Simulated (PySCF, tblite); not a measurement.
# C₄H₃F₇O: changes of charge, part 2 of 2

tblite 0.8.0 and PySCF 2.14.0. Atoms count from 0. Earlier steps stand in the parts before.

## Step 9: Geometry optimisation at PBE0-D3(BJ)/def2-SVP

This step treats C₄H₃F₇O+ (doublet), labelled `[OH+]CC(F)(F)C(F)(F)C(F)(F)F` (the label fixes atoms and charge, not where charge and spin sit).

Job settings and geometry (Å):

```
{"job": {"xc": "PBE0", "basis": "def2-SVP", "d3": "d3bj", "grid": 1, "kind": "geom"}, "charge": 1, "multiplicity": 2}
O      2.762426    -0.506251    -0.411125
C      1.603628    -0.024914    -0.876565
C      0.459483    -0.271760     0.264877
F      0.392709    -1.557846     0.546483
F      0.833733     0.383055     1.356455
C     -0.906834     0.267707    -0.272563
F     -0.802166     1.569879    -0.523526
F     -1.219879    -0.351878    -1.405360
C     -2.099050     0.039548     0.790224
F     -3.187224     0.550409     0.268674
F     -2.249687    -1.248513     1.000432
F     -1.797899     0.651362     1.914475
H      3.338502     0.118336     0.073400
H      1.576953     1.055152    -1.085227
H      1.273397    -0.642021    -1.729102
```

What it wrote:

```text
step   0  E = -926.35737211  max force = 0.031983
step   1  E = -926.36110127  max force = 0.006342
step   2  E = -926.36152063  max force = 0.004653
step   3  E = -926.36165046  max force = 0.003373
step   4  E = -926.36171401  max force = 0.002331
step   5  E = -926.36175615  max force = 0.001141
step   6  E = -926.36176381  max force = 0.000263
optimisation converged
```

It took 4.1 min on 1 thread of Arm Neoverse V2, shared host; peak memory 0.9 GiB.

Relaxation path:

```csv
step,energy from step 0 (eV),largest force component (eV/Å)
0,0.0000,1.6446
1,-0.1015,0.3261
2,-0.1129,0.2393
3,-0.1164,0.1734
4,-0.1181,0.1199
5,-0.1193,0.0587
6,-0.1195,0.0135
```

Distances of close pairs at the start and the end, largest changes first:

```csv
bond,before (Å),after (Å),change (Å)
C1–C2,1.635,1.732,+0.097
C5–C8,1.613,1.579,-0.034
C2–F4,1.327,1.301,-0.025
C2–F3,1.318,1.294,-0.024
O0–C1,1.338,1.321,-0.017
C5–F6,1.330,1.322,-0.008
C5–F7,1.329,1.321,-0.008
C2–C5,1.564,1.570,+0.005
```

The next job starts from the end point, and lists it.

```csv
at the end point,value
point group (found at 0.08 Å tolerance),C1
"rotational constants (GHz, main isotopes)","1.635, 0.691, 0.657"
⟨S²⟩,0.754
```

## Step 10: Single point (C₄H₃F₇O): wB97X-D3(BJ)/ma-def2-SVP

Geometry: PBE0-D3(BJ)/def2-SVP, that of another charge or spin state.

Job settings and geometry (Å):

```
{"job": {"kind": "sp", "xc": "wB97X", "basis": "ma-def2-SVP", "d3": "d3bj", "grid": 2}, "charge": 0, "multiplicity": 1}
O      2.771730    -0.519014    -0.431230
C      1.615110    -0.054394    -0.868653
C      0.432861    -0.321790     0.368342
F      0.354033    -1.596609     0.577598
F      0.824943     0.324878     1.427342
C     -0.876923     0.275996    -0.256638
F     -0.679124     1.564895    -0.472893
F     -1.113938    -0.355125    -1.392609
C     -2.107921     0.090091     0.715361
F     -3.141448     0.640810     0.133947
F     -2.306169    -1.194534     0.904863
F     -1.839831     0.688590     1.855430
H      3.316445     0.149350     0.027357
H      1.533945     1.035733    -1.016278
H      1.195962    -0.695617    -1.661417
```

What it wrote:

```text
coarse grid: 14896 points
cycle   1  E = -927.2546973210  dE =  2.601e+00  |g| = 1.424e+00  |ddm| = 4.826e+00
cycle   2  E = -927.2341221014  dE =  2.058e-02  |g| = 1.578e+00  |ddm| = 3.297e+00
cycle   3  E = -927.6293279902  dE = -3.952e-01  |g| = 9.077e-02  |ddm| = 1.808e+00
cycle   4  E = -927.6308033469  dE = -1.475e-03  |g| = 2.856e-02  |ddm| = 1.496e-01
cycle   5  E = -927.6309839304  dE = -1.806e-04  |g| = 9.747e-03  |ddm| = 5.760e-02
cycle   6  E = -927.6310014829  dE = -1.755e-05  |g| = 3.008e-03  |ddm| = 1.521e-02
cycle   7  E = -927.6310035297  dE = -2.047e-06  |g| = 6.033e-04  |ddm| = 6.369e-03
final grid: 153384 points
cycle   8  E = -927.7796104204  dE = -5.153e-05  |g| = 8.147e-03  |ddm| = 6.639e-02
cycle   9  E = -927.7796107756  dE = -3.552e-07  |g| = 8.136e-03  |ddm| = 1.158e-02
cycle  10  E = -927.7796206264  dE = -9.851e-06  |g| = 3.759e-04  |ddm| = 6.665e-03
cycle  11  E = -927.7796206555  dE = -2.905e-08  |g| = 1.564e-04  |ddm| = 7.751e-04
cycle  12  E = -927.7796206609  dE = -5.434e-09  |g| = 4.959e-05  |ddm| = 3.303e-04
converged SCF energy = -927.7796206609
```

It took 24 s on 1 thread of Arm Neoverse V2, shared host; peak memory 1.1 GiB.

## Step 11: Single point (C4H3F7O+ (doublet), [OH+]CC(F)(F)C(F)(F)C(F)(F)F): wB97X-D3(BJ)/ma-def2-SVP

Geometry: PBE0-D3(BJ)/def2-SVP.

Settings changed since step 10:

```diff
@@ -1,2 +1,2 @@
-{"job": {"kind": "sp", "xc": "wB97X", "basis": "ma-def2-SVP", "d3": "d3bj", "grid": 2}, "charge": 0, "multiplicity": 1}
+{"job": {"kind": "sp", "xc": "wB97X", "basis": "ma-def2-SVP", "d3": "d3bj", "grid": 2}, "charge": 1, "multiplicity": 2}
 O      2.771730    -0.519014    -0.431230
```

What it wrote:

```text
final grid: 153384 points
cycle   1  E = -927.3810435658  dE = -2.385e-02  |g| = 2.365e-01  |ddm| = 8.238e-01
cycle   2  E = -927.3837404433  dE = -2.697e-03  |g| = 2.291e-01  |ddm| = 4.666e-01
cycle   3  E = -927.4023790084  dE = -1.864e-02  |g| = 3.117e-02  |ddm| = 2.151e-01
cycle   4  E = -927.4027690390  dE = -3.900e-04  |g| = 5.572e-03  |ddm| = 3.616e-02
cycle   5  E = -927.4028079421  dE = -3.890e-05  |g| = 3.724e-03  |ddm| = 1.696e-02
cycle   6  E = -927.4028212280  dE = -1.329e-05  |g| = 1.400e-03  |ddm| = 9.144e-03
cycle   7  E = -927.4028245779  dE = -3.350e-06  |g| = 6.785e-04  |ddm| = 4.720e-03
cycle   8  E = -927.4028261108  dE = -1.533e-06  |g| = 3.829e-04  |ddm| = 4.015e-03
cycle   9  E = -927.4028265791  dE = -4.682e-07  |g| = 1.622e-04  |ddm| = 2.653e-03
cycle  10  E = -927.4028266518  dE = -7.276e-08  |g| = 9.059e-05  |ddm| = 9.167e-04
cycle  11  E = -927.4028266708  dE = -1.901e-08  |g| = 3.793e-05  |ddm| = 4.594e-04
cycle  12  E = -927.4028266740  dE = -3.198e-09  |g| = 1.796e-05  |ddm| = 1.612e-04
converged SCF energy = -927.4028266740
```

Run time: 52 s. Hardware: 1 thread of Arm Neoverse V2, shared host; peak memory 1.4 GiB.

## Step 12: Single point (C₄H₃F₇O): wB97X-D3(BJ)/ma-def2-SVP in dichloromethane

Geometry: PBE0-D3(BJ)/def2-SVP.

Job settings and geometry (Å):

```
{"job": {"kind": "sp", "xc": "wB97X", "basis": "ma-def2-SVP", "d3": "d3bj", "grid": 2, "solvent": "dichloromethane"}, "charge": 0, "multiplicity": 1}
O      2.597962    -0.818629    -0.311989
C      1.234005    -0.690167    -0.529245
C      0.639744     0.355391     0.402024
F      0.681745    -0.053862     1.680622
F      1.397777     1.478330     0.309146
C     -0.803672     0.803610     0.089946
F     -1.138608     1.783146     0.936746
F     -0.836351     1.282148    -1.164809
C     -1.889890    -0.285978     0.194524
F     -3.067153     0.234932    -0.106615
F     -1.631402    -1.273004    -0.664233
F     -1.936214    -0.785182     1.417523
H      2.999091     0.052664    -0.413272
H      0.976987    -0.407614    -1.567622
H      0.762896    -1.659500    -0.317370
```

What it wrote:

```text
final grid: 153384 points
cycle   1  E = -927.8207918422  dE = -5.866e-04  |g| = 1.684e-02  |ddm| = 2.964e-01
cycle   2  E = -927.8208282612  dE = -3.642e-05  |g| = 1.567e-02  |ddm| = 5.653e-02
cycle   3  E = -927.8208701846  dE = -4.192e-05  |g| = 2.182e-03  |ddm| = 2.109e-02
cycle   4  E = -927.8208725650  dE = -2.380e-06  |g| = 6.097e-04  |ddm| = 1.019e-02
cycle   5  E = -927.8208727515  dE = -1.864e-07  |g| = 2.324e-04  |ddm| = 2.660e-03
cycle   6  E = -927.8208727639  dE = -1.241e-08  |g| = 7.056e-05  |ddm| = 4.752e-04
cycle   7  E = -927.8208727655  dE = -1.655e-09  |g| = 1.917e-05  |ddm| = 3.084e-04
converged SCF energy = -927.8208727655
```

Wall time 22 s (1 thread of Arm Neoverse V2, shared host); peak memory 1.4 GiB.

## Step 13: Single point (C4H3F7O+ (doublet), [OH+]CC(F)(F)C(F)(F)C(F)(F)F): wB97X-D3(BJ)/ma-def2-SVP in dichloromethane

Geometry: PBE0-D3(BJ)/def2-SVP.

Job settings and geometry (Å):

```
{"job": {"kind": "sp", "xc": "wB97X", "basis": "ma-def2-SVP", "d3": "d3bj", "grid": 2, "solvent": "dichloromethane"}, "charge": 1, "multiplicity": 2}
O      2.771730    -0.519014    -0.431230
C      1.615110    -0.054394    -0.868653
C      0.432861    -0.321790     0.368342
F      0.354033    -1.596609     0.577598
F      0.824943     0.324878     1.427342
C     -0.876923     0.275996    -0.256638
F     -0.679124     1.564895    -0.472893
F     -1.113938    -0.355125    -1.392609
C     -2.107921     0.090091     0.715361
F     -3.141448     0.640810     0.133947
F     -2.306169    -1.194534     0.904863
F     -1.839831     0.688590     1.855430
H      3.316445     0.149350     0.027357
H      1.533945     1.035733    -1.016278
H      1.195962    -0.695617    -1.661417
```

What it wrote:

```text
final grid: 153384 points
cycle   1  E = -927.4942360359  dE = -2.227e-03  |g| = 1.880e-02  |ddm| = 2.515e-01
cycle   2  E = -927.4945677081  dE = -3.317e-04  |g| = 1.475e-02  |ddm| = 5.971e-02
cycle   3  E = -927.4946967522  dE = -1.290e-04  |g| = 5.740e-03  |ddm| = 2.362e-02
cycle   4  E = -927.4947924317  dE = -9.568e-05  |g| = 3.375e-03  |ddm| = 2.509e-02
cycle   5  E = -927.4948343653  dE = -4.193e-05  |g| = 1.689e-03  |ddm| = 1.825e-02
cycle   6  E = -927.4948491668  dE = -1.480e-05  |g| = 1.241e-03  |ddm| = 1.223e-02
cycle   7  E = -927.4948526242  dE = -3.457e-06  |g| = 3.590e-04  |ddm| = 6.893e-03
cycle   8  E = -927.4948529678  dE = -3.437e-07  |g| = 2.393e-04  |ddm| = 1.485e-03
cycle   9  E = -927.4948530857  dE = -1.178e-07  |g| = 8.993e-05  |ddm| = 1.154e-03
cycle  10  E = -927.4948530959  dE = -1.021e-08  |g| = 5.419e-05  |ddm| = 2.329e-04
cycle  11  E = -927.4948531006  dE = -4.753e-09  |g| = 1.699e-05  |ddm| = 1.935e-04
converged SCF energy = -927.4948531006
```

Wall time 50 s (1 thread of Arm Neoverse V2, shared host); peak memory 1.4 GiB.

## Step 14: Changes of charge: wB97X-D3(BJ)/ma-def2-SVP

This step combines the energies above: geometries from PBE0-D3(BJ)/def2-SVP, zero-point and thermal terms from GFN2-xTB.

Job settings and geometry (Å):

```
{"job": {"kind": "rx", "dirs": [1], "geom": {"xc": "PBE0", "basis": "def2-SVP", "d3": "d3bj", "grid": 1}, "level": {"xc": "wB97X", "basis": "ma-def2-SVP", "d3": "d3bj", "solvents": ["dichloromethane"]}}, "charge": 0, "multiplicity": 1}
O      2.597962    -0.818629    -0.311989
C      1.234005    -0.690167    -0.529245
C      0.639744     0.355391     0.402024
F      0.681745    -0.053862     1.680622
F      1.397777     1.478330     0.309146
C     -0.803672     0.803610     0.089946
F     -1.138608     1.783146     0.936746
F     -0.836351     1.282148    -1.164809
C     -1.889890    -0.285978     0.194524
F     -3.067153     0.234932    -0.106615
F     -1.631402    -1.273004    -0.664233
F     -1.936214    -0.785182     1.417523
H      2.999091     0.052664    -0.413272
H      0.976987    -0.407614    -1.567622
H      0.762896    -1.659500    -0.317370
```

Output (the driver's rows laid out field by field):

```text
ionisation and electron attachment, wB97X-D3(BJ)/ma-def2-SVP // PBE0-D3(BJ)/def2-SVP

row 1
  change                  oxidation
  charge                  1
  multiplicity            2
  vertical_ev             11.8196
  vertical_s2             0.755
  formula                 C4H3F7O
  smiles                  [OH+]CC(F)(F)C(F)(F)C(F)(F)F
  kept                    yes
  pieces                  1
  point_group             C1
  adiabatic_electronic_ev 11.1533
  adiabatic_ev            11.089
  free_energy_ev          11.0595
  s2                      0.756
  bonds_moved             1 2 1.521 1.732; 0 1 1.387 1.321; 2 4 1.358 1.301; 2 3 1.343 1.294
  spin_on                 0 O 0.367; 2 C 0.222; 1 C 0.133
  charge_moved            0 O 0.278; 3 F 0.116; 4 F 0.113
  vertical_back_ev        10.2531
  relaxation_parent_ev    0.9002
  relaxation_ion_ev       0.6664
  reorganisation_ev       1.5666
  solution                solvent dichloromethane, absolute_potential_v 8.7777, solvation_parent_kj -21.45, solvation_ion_kj -241.62
```

Run time: 13 min. Hardware: 1 thread of Arm Neoverse V2, shared host; peak memory 1.4 GiB.

Energy taken up on oxidation, or given off on reduction (eV; adiabatic with zero-point energy):

```csv
change,product,vertical,adiabatic,free energy,reorganisation,⟨S²⟩
oxidation (multiplicity 2),[OH+]CC(F)(F)C(F)(F)C(F)(F)F,11.82,11.09,11.06,1.57,0.76
```

On oxidation to multiplicity 2 charge changes most on O0 (+0.28 e), F3 (+0.12 e), F4 (+0.11 e); the spin sits on O0 (0.37), C2 (0.22), C1 (0.13); the bond C1–C2 goes from 1.521 to 1.732 Å; the absolute potential is 8.78 V in dichloromethane.

## Step 15: Outcome

This closing draws on all 2 parts.

| quantity | value |
| --- | --- |
| strongest single infrared mode (GFN2-xTB) | 1103 cm⁻¹, 404 km/mol |
| zero-point energy (GFN2-xTB) | 48.1 kcal/mol |
| point group | C1 |
| rotational constants (main isotopes) | 1.46, 0.74, 0.68 GHz |
| ionisation energy (wB97X-D3(BJ)/ma-def2-SVP) | vertical 11.82 eV, adiabatic 11.09 eV |

What this shows: All 39 modes are real, so the xTB geometry is a minimum. The strongest single mode, at 1103 cm⁻¹, moves mainly C8. Unscaled tight-binding wavenumbers are off by several per cent, some by more. Its intensities can rank the bands wrongly. Over 13 steps the energy fell by 0.075 eV; of the close pairs, C1–C2 changed most, 1.542 to 1.521 Å (PBE0/def2-SVP). At wB97X-D3(BJ)/ma-def2-SVP, relaxation with the zero-point term after oxidation moves the energy taken up from 11.82 eV (vertical) to 11.09 eV (adiabatic, with zero-point energy).
